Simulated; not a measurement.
**CaSiB3: one candidate structure**

Aim: relax CaSiB3 from this start, ilmenite type (R-3, No. 148), and see where it ends.

Program: an electronic-structure code. Level of theory: DFT PBE, scalar-relativistic, plane waves, PAW. These are calculated values, not measurements.

**1. The system as given**

The structure is trigonal, space group R-3 (No. 148). The conventional cell has a = 5.473 Å, b = 5.473 Å, c = 15.158 Å, α = 90.00°, β = 90.00°, γ = 120.00°. Ca (site symmetry 3) has 6 B at 2.24 to 2.37 Å as nearest neighbours. Si (site symmetry 3) is surrounded by 6 B at 2.01 to 2.24 Å. B (site symmetry 1) is surrounded by 2 Si at 2.01 to 2.24 Å and 2 Ca at 2.24 to 2.37 Å.

Structure file:

```xyz
10
Lattice="2.7366 1.5800 5.0525 -2.7366 1.5800 5.0525 0.0000 -3.1600 5.0525" Properties=species:S:1:pos:R:3 pbc="T T T"
Ca    0.0000    0.0000    9.7703
Ca    0.0000    0.0000    5.3873
Si    0.0000    0.0000   12.9378
Si    0.0000    0.0000    2.2198
B     1.9962   -0.0753    6.3937
B    -1.0633   -1.6911    6.3937
B    -0.9329    1.7664    6.3937
B    -1.9962    0.0753    8.7639
B     1.0633    1.6911    8.7639
B     0.9329   -1.7664    8.7639
```

**2. Quick check of gap, pressure and forces**

File input.yaml:

```yaml
crystal:
  lattice:
    - [2.7365969835, 1.5799750051, 5.0525259197]
    - [-2.7365969835, 1.5799750051, 5.0525259197]
    - [0.0, -3.1599500101, 5.0525259197]
  atoms:
    - { symbol: Ca, position: [0.64458, 0.64458, 0.64458] }
    - { symbol: Ca, position: [0.35542, 0.35542, 0.35542] }
    - { symbol: Si, position: [0.85355, 0.85355, 0.85355] }
    - { symbol: Si, position: [0.14645, 0.14645, 0.14645] }
    - { symbol: B, position: [0.7786, 0.04915, 0.4377] }
    - { symbol: B, position: [0.04915, 0.4377, 0.7786] }
    - { symbol: B, position: [0.4377, 0.7786, 0.04915] }
    - { symbol: B, position: [0.2214, 0.95085, 0.5623] }
    - { symbol: B, position: [0.95085, 0.5623, 0.2214] }
    - { symbol: B, position: [0.5623, 0.2214, 0.95085] }
basis:
  ecutwfc: 420
kpoints:
  mp_grid: { grid: [6, 6, 6] }
hamiltonian:
  xc: pbe
scf:
  occupations: { method: gaussian, width: 0.1 }
  lower_state_search: "off"
output:
  forces: true
  stress: true
  eigenvalues: true
```

Run with:

```sh
dft run input.yaml --threads 1 --pin off --max-ram 2560MiB --backend cpu --events-out ev --progress --plain --runs-dir out
```

Output:

```text
[... 35 lines left out ...]
SCF 1 converged in 7 iterations: F = -5823.731237 eV  dr2 = 1.59e-8
SCF converged after 7 iterations
Free energy (F): -5823.731237 eV
Harris-Foulkes:  -5823.731237 eV  (|F-HF|=1.27e-9)
Internal energy: -5823.703434 eV  (E = F + TS)
E sigma→0 (E₀):  -5823.717336 eV
Entropy (-TS):   -0.027803 eV (-2.780 meV/atom)
Fermi energy:    7.930457 eV
--- Per-component energies (eV) ---
  E_band       = -160.377450
  E_kinetic    = 914.188129
  E_local      = -1734.453834  (includes V_loc(G=0)·N_el)
  E_nonlocal   = 270.469238
  E_hartree    = 600.626773
  E_xc         = -573.984196
  E_vxc        = -660.240877  (∫ρ·V_xc dr)
  E_paw        = -3215.071289  (= ΣΔE_a)
  E_vpaw       = -151.593599  (= ΣTr[D̂ρ^β])
  E_aug_tail   = -0.000013  (compensation charges beyond the density's cutoff)
  E_ewald      = -2085.478243
  E_smearing   = -0.027803  (= −TS)
  E_closure    = -0.000000  (closes the sum)
  Σ components = -5823.731237   (vs F -5823.731237, Δ=0.00e0)
--- Forces (eV/Å), atoms counted from 1 ---
  atom   1  Ca    -0.00000000    -0.00000000    -0.23639804
  atom   2  Ca     0.00000000     0.00000000     0.23639804
  atom   3  Si     0.00000000    -0.00000000    -0.92336601
  atom   4  Si    -0.00000000     0.00000000     0.92336601
  atom   5  B      2.43353292     0.07673201     2.44885268
  atom   6  B     -1.15031458    -2.14586733     2.44885268
  atom   7  B     -1.28321833     2.06913532     2.44885268
  atom   8  B     -2.43353292    -0.07673201    -2.44885268
  atom   9  B      1.15031458     2.14586733    -2.44885268
  atom  10  B      1.28321833    -2.06913532    -2.44885268
  max |Σ_I F_I| component: 4.44e-16 eV/Å
--- Stress (GPa, compression-positive) ---
       23.128594       0.000000       0.000000
       -0.000000      23.128594      -0.000000
        0.000000      -0.000000      12.880935
  P = ⅓ Tr σ = 19.7127 GPa (197.127 kbar)
--- Band table (eV; the first three rows and the last of 40) ---
  k-point 0: bands = ["-30.7420", "-30.6444", "-12.2375", "-12.2375", "-12.1129", "-12.0074", "-11.8437", "-11.8437", "-4.1675", "0.2811", "0.9944", "0.9944", "1.5443", "2.5859", "2.5859", "3.4530", "4.4408", "4.8306", "4.8306", "6.3869", "6.3869", "7.4474", "8.6183", "8.6183", "9.1433", "9.1469", "9.1469", "10.0269", "10.0269", "11.0767", "11.0767", "11.1219", "12.7999"]
  k-point 1: bands = ["-30.7363", "-30.6502", "-12.2502", "-12.2342", "-12.0946", "-12.0245", "-11.8532", "-11.8306", "-4.0105", "-0.5816", "0.8069", "1.1948", "2.0080", "2.5510", "2.8091", "3.6710", "4.2919", "4.8910", "5.5828", "6.1877", "6.4384", "7.6009", "8.1391", "8.4707", "9.0008", "9.2454", "9.6333", "9.7858", "10.0305", "10.5900", "10.7225", "11.1933", "12.8538"]
  k-point 2: bands = ["-30.7216", "-30.6651", "-12.2731", "-12.2225", "-12.0703", "-12.0469", "-11.8766", "-11.8067", "-3.5781", "-1.6401", "0.5350", "1.1945", "2.0963", "2.3411", "3.6795", "4.4180", "4.7727", "5.1979", "5.4205", "6.4712", "6.8800", "7.3043", "7.7664", "8.1589", "8.5776", "9.0442", "9.4854", "9.8848", "10.1178", "10.2599", "10.5910", "11.0851", "12.5408"]
  k-point 39: bands = ["-30.7413", "-30.6451", "-12.2413", "-12.2413", "-12.1461", "-11.9919", "-11.8411", "-11.8411", "-3.7713", "-0.5845", "0.7333", "0.8059", "0.8059", "3.0287", "3.0287", "4.7201", "5.5980", "5.5980", "5.7537", "5.7537", "6.7353", "7.2523", "7.5005", "7.6545", "7.6545", "8.9373", "8.9373", "9.9010", "10.3750", "10.3750", "10.7266", "10.7266", "12.6642"]
```

Run time: 10 s. Hardware: 1 thread of Arm Neoverse V1, shared host; peak memory 0.44 GiB.

From the probe: pressure 19.7 GPa, largest force 3.45 eV/Å, gap on this mesh none (metal). With stress or forces this large, a rough relaxation on a coarse mesh goes ahead of the careful one.

(Continued in part 2 of 3.)
